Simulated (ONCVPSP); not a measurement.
# Fluorine: generating and testing an ONCV potential

Task: generate the file, and judge it by its errors in other configurations, its logarithmic derivatives, its ghosts and its cutoff.

The numbers are computed with ONCVPSP 4.0.1 (PBE, scalar-relativistic, spin-unpolarised reference atom).

## 1. The design

Typed settings, in words:

```json
{
 "element": "fluorine (F, Z = 9)",
 "type": "optimised norm-conserving Vanderbilt (ONCV)",
 "frozen core": "[He]",
 "valence charge": "7",
 "reference configuration": "2s2 2p5",
 "partial waves": "2s: rc 0.60 bohr, ncon 3, nbas 6, qcut 13.3 1/bohr, 3 projectors, debl 0.4 Ha; 2p: rc 1.05 bohr, ncon 5, nbas 8, qcut 15.2 1/bohr, 2 projectors, debl 1.6 Ha; d scattering state at 0.03 Ha: rc 0.85 bohr, ncon 4, nbas 7, qcut 10.1 1/bohr, 2 projectors, debl 2.2 Ha",
 "local potential": "polynomial inside 0.50 bohr (lpopt 4, dvloc0 -1 Ha)",
 "core correction": "polynomial model core, fcfact 0.6"
}
```

An earlier all-electron run gives the scale for the radii.

All-electron outer shells of the reference configuration (PBE, scalar-relativistic, ld1.x):

```tsv
shell	level (eV)	outermost node (bohr)	outermost maximum (bohr)
1s	-663.37	–	0.11
2s	-29.90	0.24	0.76
2p	-11.11	–	0.71
```

## 2. The generation run

Contents of F.dat:

```
# ATOM AND REFERENCE CONFIGURATION
# atsym  z   nc   nv     iexc    psfile
  F 9.00    1    2        4      upf
#
#   n    l    f
    1    0    2.00
    2    0    2.00
    2    1    5.00
#
# PSEUDOPOTENTIAL AND OPTIMIZATION
# lmax
    2
#
#   l,   rc,      ep,       ncon, nbas, qcut
    0    0.60    0.00    3    6   13.30
    1    1.05    0.00    5    8   15.20
    2    0.85    0.03    4    7   10.10
#
# LOCAL POTENTIAL
# lloc, lpopt,  rc(5),   dvloc0
    4    4    0.50   -1.00
#
# VANDERBILT-KLEINMAN-BYLANDER PROJECTORs
# l, nproj, debl
    0    3    0.40
    1    2    1.60
    2    2    2.20
#
# MODEL CORE CHARGE
# icmod, fcfact, rcfact
    1    0.60    0.00
#
# LOG DERIVATIVE ANALYSIS
# epsh1, epsh2, depsh
   -3.00    5.00    0.02
#
# OUTPUT GRID
# rlmax, drl
    6.00    0.01
#
# TEST CONFIGURATIONS
# ncnf
    4
# nvcnf
#   n    l    f
    2
    2    0    2.00
    2    1    4.00
#
    2
    2    0    2.00
    2    1    3.00
#
    2
    2    0    2.00
    2    1    2.00
#
    2
    2    0    1.00
    2    1    5.00
#
```

On the command line:

```sh
$ oncvpsp.x < F.dat > F.out
```

The output, F.out (without the consistency checks and plot data):

```text
ONCVPSP  (Optimized Norm-Conservinng Vanderbilt PSeudopotential)
scalar-relativistic version 4.0.1

#   n    l    f        energy (Ha)
    1    0    2.00    -2.4378532E+01
    2    0    2.00    -1.0987895E+00
    2    1    5.00    -4.0834358E-01

Reference configufation results
  iterations    20
  all-electron total energy (Ha)   -9.97443626D+01

Begin loop to  construct optimized pseudo wave functions
and semi-local pseudopoentials for all angular momenta

WARNING wellstate: negative energy specified for n= 3 l=  0
WARNING scattering state with energy  0.25000000
WARNING will be used for the first projector

   Wellstate for l =  0  n =  3
     eigenvalue =   0.2500
     asymptotic potential =   0.7500
     half-point radius =  4.7180

   Wellstate for l =  0  n =  4
     eigenvalue =   0.6500
     asymptotic potential =   1.1500
     half-point radius =  6.2534

Calculating optimized projector #   1

 for l=   0

    Fraction of norm inside rc  0.175054
    Optimizing pswf for qcut=  13.27 a_B^-1,  ecut=  87.99 Ha
    Residual kinetic energy error=  1.88D-05 Ha

    Energy error per electron        Cutoff
         Ha          eV             Ha
         0.01000     0.27211       42.02
         0.00100     0.02721       59.14
         0.00010     0.00272       72.91
         0.00001     0.00027      244.02

Calculating optimized projector #   2

 for l=   0

    Fraction of norm inside rc  0.019821
    Optimizing pswf for qcut=  13.27 a_B^-1,  ecut=  87.99 Ha
    Residual kinetic energy error=  3.34D-05 Ha

    Energy error per electron        Cutoff
         Ha          eV             Ha
         0.01000     0.27211       22.34
         0.00100     0.02721       43.04
         0.00010     0.00272       59.09
         0.00001     0.00027      199.62

Calculating optimized projector #   3

 for l=   0

    Fraction of norm inside rc  0.014530
    Optimizing pswf for qcut=  13.27 a_B^-1,  ecut=  87.99 Ha
    Residual kinetic energy error=  3.62D-05 Ha

    Energy error per electron        Cutoff
         Ha          eV             Ha
         0.01000     0.27211       19.28
         0.00100     0.02721       40.90
         0.00010     0.00272       57.45
         0.00001     0.00027      198.81

   Wellstate for l =  1  n =  3
     eigenvalue =   1.1917
     asymptotic potential =   1.6917
     half-point radius =  2.5066

Calculating optimized projector #   1

 for l=   1

    Fraction of norm inside rc  0.561967
    Optimizing pswf for qcut=  15.21 a_B^-1,  ecut= 115.68 Ha
    Residual kinetic energy error=  1.10D-07 Ha

    Energy error per electron        Cutoff
         Ha          eV             Ha
         0.01000     0.27211       52.83
         0.00100     0.02721       70.83
         0.00010     0.00272       85.95
         0.00001     0.00027       97.81

Calculating optimized projector #   2

 for l=   1

    Fraction of norm inside rc  0.140764
    Optimizing pswf for qcut=  15.21 a_B^-1,  ecut= 115.68 Ha
    Residual kinetic energy error=  2.42D-07 Ha

    Energy error per electron        Cutoff
         Ha          eV             Ha
         0.01000     0.27211       48.73
         0.00100     0.02721       68.62
         0.00010     0.00272       85.62
         0.00001     0.00027       98.59

   Wellstate for l =  2  n =  3
     eigenvalue =   0.0300
     asymptotic potential =   0.5300
     half-point radius = 63.8156

   Wellstate for l =  2  n =  4
     eigenvalue =   2.2300
     asymptotic potential =   2.7300
     half-point radius =  3.2148

Calculating optimized projector #   1

 for l=   2

    Fraction of norm inside rc  0.000000
    Optimizing pswf for qcut=  10.11 a_B^-1,  ecut=  51.14 Ha
    Residual kinetic energy error=  1.39D-06 Ha

    Energy error per electron        Cutoff
         Ha          eV             Ha
         0.01000     0.27211        0.00
         0.00100     0.02721        0.03
         0.00010     0.00272        0.10
         0.00001     0.00027        0.44

Calculating optimized projector #   2

 for l=   2

    Fraction of norm inside rc  0.022542
    Optimizing pswf for qcut=  10.11 a_B^-1,  ecut=  51.14 Ha
    Residual kinetic energy error=  6.49D-05 Ha

    Energy error per electron        Cutoff
         Ha          eV             Ha
         0.01000     0.27211       14.32
         0.00100     0.02721       30.38
         0.00010     0.00272       47.95
         0.00001     0.00027       66.60

Construct Vanderbilt / Kleinmman-Bylander projectors

B matrix Hermiticity error, ll=   0
   1   2    5.2244E-05
   1   3   -5.8994E-05
   2   3    4.8004E-06

  Orthonormal projector coefficients -2.9880E+02  2.8216E+01  9.3452E+00

B matrix Hermiticity error, ll=   1
   1   2    1.1242E-04

  Orthonormal projector coefficients -5.5828E+00 -1.3952E+00

B matrix Hermiticity error, ll=   2
   1   2    2.1803E-08

  Orthonormal projector coefficients -3.9714E+01 -2.7964E+00

Model core correction analysis
  based on d2Exc/dn_idn_j

d2excae - all-electron derivatives

   -4.206891D-02   -3.421410D-02
   -3.464290D-02   -3.246496D-02

d2excps - pseudofunction derivatives with no core correction

   -4.075295D-02   -3.591209D-02
   -3.634030D-02   -3.455105D-02

rms 2nd derivative error    1.721036E-03

Polynomial model core charge

d2excps - pseudofunction derivatives with core correction

   -4.130166D-02   -3.575134D-02
   -3.617998D-02   -3.353057D-02

rms 2nd derivative error    1.269834E-03

Pseudoatom total energy  -24.150108

Diagnostic tests using Vanderbilt-Kleinman-Bylander pseudopotentials
  1 or more projectors used as specified by nproj input data

   l    rcore       rmatch      e in        delta e   norm test  slope test

   0   0.6031116   0.6214234  -1.0987895  -0.0000514   1.0000251   1.0000703
   0   0.6031116   0.6214234   0.2500000   0.0002026   1.0002019   1.0002019
   0   0.6031116   0.6214234   0.6500000   0.0003095   1.0002125   1.0002125

   1   1.0519859   1.0839265  -0.4083436  -0.0000114   1.0000513   1.0000656
   1   1.0519859   1.0839265   1.1916564  -0.0000105   1.0001640   1.0001640

   2   0.8532584   0.8791652   0.0300000   0.0000201   1.0000856   1.0000856
   2   0.8532584   0.8791652   2.2300000   0.0000618   1.0001270   1.0001270

 Testing for bound ghosts
   n   l    E NL Schr. Eq   E Basis Diag.   E Cutoff

       0                      -21.724739    510.90  WARNING - GHOST(-)
   1   0       -1.098841       -0.833285    510.90

   2   1       -0.408355       -0.387479    272.64

 Testing for highly-localized positive-energy ghosts
       l    <radius>/rc     E Basis Diag.   E Cutoff

       0        0.769081       97.973642    510.90  WARNING - GHOST(+)

Test configuration 0

   n   l     f        eae           eps        diff
   1   0  2.0000  -24.37853201
   2   0  2.0000   -1.09878951   -1.09884089   -5.14D-05
   2   1  5.0000   -0.40834358   -0.40835494   -1.14D-05

    Total energies and differences
      AE_ref= -9.97443626D+01  AE_tst= -9.97443626D+01  dif=  0.00D+00
      PS_ref= -2.41501083D+01  PS_tst= -2.41501083D+01  dif=  5.33D-14
      PSP excitation error= -5.33D-14

Test configuration 1

   n   l     f        eae           eps        diff
   1   0  2.0000  -25.14104769
   2   0  2.0000   -1.74146106   -1.74153028   -6.92D-05
   2   1  4.0000   -1.04032161   -1.04003093    2.91D-04

    Total energies and differences
      AE_ref= -9.97443626D+01  AE_tst= -9.90317940D+01  dif=  7.13D-01
      PS_ref= -2.41501083D+01  PS_tst= -2.34375846D+01  dif=  7.13D-01
      PSP excitation error=  4.48D-05

Test configuration 2

   n   l     f        eae           eps        diff
   1   0  2.0000  -26.10145694
   2   0  2.0000   -2.49865894   -2.49815880    5.00D-04
   2   1  3.0000   -1.80083139   -1.79920323    1.63D-03

    Total energies and differences
      AE_ref= -9.97443626D+01  AE_tst= -9.76211871D+01  dif=  2.12D+00
      PS_ref= -2.41501083D+01  PS_tst= -2.20277410D+01  dif=  2.12D+00
      PSP excitation error=  8.08D-04

Test configuration 3

   n   l     f        eae           eps        diff
   1   0  2.0000  -27.24451375
   2   0  2.0000   -3.35182559   -3.34930697    2.52D-03
   2   1  2.0000   -2.67390524   -2.66863413    5.27D-03

    Total energies and differences
      AE_ref= -9.97443626D+01  AE_tst= -9.53928083D+01  dif=  4.35D+00
      PS_ref= -2.41501083D+01  PS_tst= -1.98024629D+01  dif=  4.35D+00
      PSP excitation error=  3.91D-03

Test configuration 4

   n   l     f        eae           eps        diff
   1   0  2.0000  -25.14260214
   2   0  1.0000   -1.74771231   -1.74751857    1.94D-04
   2   1  5.0000   -1.04486635   -1.04499520   -1.29D-04

    Total energies and differences
      AE_ref= -9.97443626D+01  AE_tst= -9.83297974D+01  dif=  1.41D+00
      PS_ref= -2.41501083D+01  PS_tst= -2.27355680D+01  dif=  1.41D+00
      PSP excitation error=  2.50D-05
```

Wall time 3.1 s (1 thread, shared host).

The projector energies used in the s channel were -1.099, 0.250, 0.650 Ha; the program set a typed value aside.

All-electron and pseudo partial waves u(r) = r·R(r), from the program's wave files:

```csv
r (bohr),2s AE,2s PS
0.053,-0.3920,0.0444
0.105,-0.4438,0.0949
0.158,-0.3257,0.1594
0.210,-0.1357,0.2389
0.262,0.0759,0.3338
0.315,0.2844,0.4425
0.368,0.4710,0.5566
0.420,0.6268,0.6666
0.473,0.7559,0.7700
0.525,0.8544,0.8574
0.578,0.9287,0.9287
0.630,0.9786,0.9785
0.683,1.0096,1.0096
0.735,1.0237,1.0237
0.788,1.0245,1.0245
0.840,1.0144,1.0144
0.893,0.9955,0.9955
0.945,0.9703,0.9703
0.998,0.9396,0.9396
1.050,0.9058,0.9058
1.102,0.8697,0.8696
1.155,0.8312,0.8311
1.208,0.7918,0.7918
1.260,0.7530,0.7530
1.313,0.7137,0.7136
1.365,0.6757,0.6756
```

Densities times 4π (e/bohr³); a dash where the program caps the true core:

```csv
r (bohr),pseudo valence,true core,model core
0.053,2.477,–,188.6
0.158,9.878,–,142.2
0.262,18.23,55.91,51.93
0.368,22.16,9.539,9.539
0.473,21.03,1.701,1.701
0.578,17.38,0.3116,0.3116
0.683,13.35,0.05839,0.05839
0.788,9.917,0.01109,0.01109
0.893,7.253,0.002132,0.002132
0.998,5.252,0.0004152,0.0004152
1.102,3.793,8.342e-05,8.342e-05
1.208,2.716,1.631e-05,1.631e-05
1.313,1.953,3.283e-06,3.283e-06
```

## 3. Transferability, from the output's test configurations

Excitation and ionisation energies from 2s2 2p5, with the error of the potential.

```csv
valence configuration,charge,ΔE all-electron (eV),error AE − PS (meV)
2s2 2p4,+1,19.390,+1.2
2s2 2p3,+2,57.775,+22
2s2 2p2,+3,118.412,+106
2s1 2p5,+1,38.492,+0.7
```

## 4. Scattering by logarithmic derivatives

Taken from the files of the generation run. The phase is arctan(r·R′/R) of the radial function R, unwrapped, with energies in Ha. A pole is an energy at which the radial function vanishes at the test radius. The pseudo phase is shifted by a multiple of π to meet the all-electron one at the reference energy. Levels narrower than the energy grid can be missing from the poles. The last column is the largest difference on the grid between −0.5 and +0.5 Ha.

```tsv
channel	radius (bohr)	reference (Ha)	poles AE	poles PS	window around the reference with phases within 0.05 rad (Ha)	largest difference near zero (rad)
s	0.61	-1.10	none	none	the whole range	0.000
p	1.06	-0.41	1.71	1.71	the whole range	0.000
d	0.86	0.03	none	none	the whole range	0.000
```

Phases (rad) along the scan:

```csv
E (Ha),s AE,s PS,d AE,d PS
-2.98,0.001,0.001,1.079,1.079
-2.54,-0.093,-0.094,1.055,1.055
-2.10,-0.189,-0.189,1.028,1.028
-1.66,-0.283,-0.283,0.998,0.998
-1.22,-0.376,-0.376,0.963,0.963
-0.78,-0.464,-0.464,0.923,0.923
-0.34,-0.548,-0.548,0.877,0.877
0.10,-0.626,-0.626,0.823,0.823
0.54,-0.699,-0.699,0.760,0.760
0.98,-0.766,-0.766,0.686,0.686
1.42,-0.827,-0.827,0.598,0.598
1.86,-0.884,-0.883,0.494,0.494
2.30,-0.935,-0.935,0.372,0.372
2.74,-0.982,-0.982,0.231,0.231
3.18,-1.024,-1.024,0.072,0.072
3.62,-1.063,-1.063,-0.098,-0.098
4.06,-1.099,-1.099,-0.271,-0.271
4.50,-1.132,-1.132,-0.437,-0.437
4.94,-1.162,-1.162,-0.588,-0.588
```

## 5. Plane-wave cutoff and ghosts

From the same output: the cutoffs (Ha) at which the residual kinetic energy of the hardest occupied pseudo-wave falls to 1 and 0.1 mHa per electron are 71 Ha and 86 Ha.

The program's own ghost test: GHOST(-) flagged for s at -591.2 eV; GHOST(+) flagged for s at 2666.0 eV.

Cutoff (Ha) at which the first wave of each channel reaches a given error (Ha per electron):

```csv
error,s,p,d
1.0e-02,42.0,52.8,0.0
3.2e-03,51.0,62.3,0.0
1.0e-03,59.1,70.8,0.0
3.2e-04,66.4,78.5,0.1
1.0e-04,72.9,85.9,0.1
3.2e-05,80.8,92.3,0.2
1.0e-05,244.0,97.8,0.4
```

## 6. Results

| quantity | value |
| --- | --- |
| cutoffs for 1 and 0.1 mHa per electron, occupied waves | 71 Ha and 86 Ha |
| bound ghosts | s at -591.16 eV |
| GHOST(+) flags | s at 2666 eV |
| largest test error (AE − PS) | +106 meV, for 2s2 2p2 |
| largest phase difference near zero energy, channels read | 0.000 rad |
| rms error of d²Exc/dn², without and with the model core | 1.72 and 1.27 mHa |
| projector energies reset by the program | s: -1.099, 0.250, 0.650 Ha |

In words: A bound ghost (s) makes it unfit for use: electrons can fall into a state that the atom doesn't have. The worst unpolarised test, 2s2 2p2, is off by 106 meV on 118.4 eV; by total energies transferability rates as fair for so large an energy. That test lies far up in energy; among those under 40 eV, nearer to bonding, the largest error is 1.2 meV. It counts as very hard, with 71 Ha needed at the looser tolerance. At the looser tolerance the 2p wave is the slowest; 2s needs 59 Ha. Near zero energy the phases of the channels with partial waves agree within 0.001 rad. The program also flags highly localised states, GHOST(+) (s). These are tests on the free atom; a crystal test is still owed.
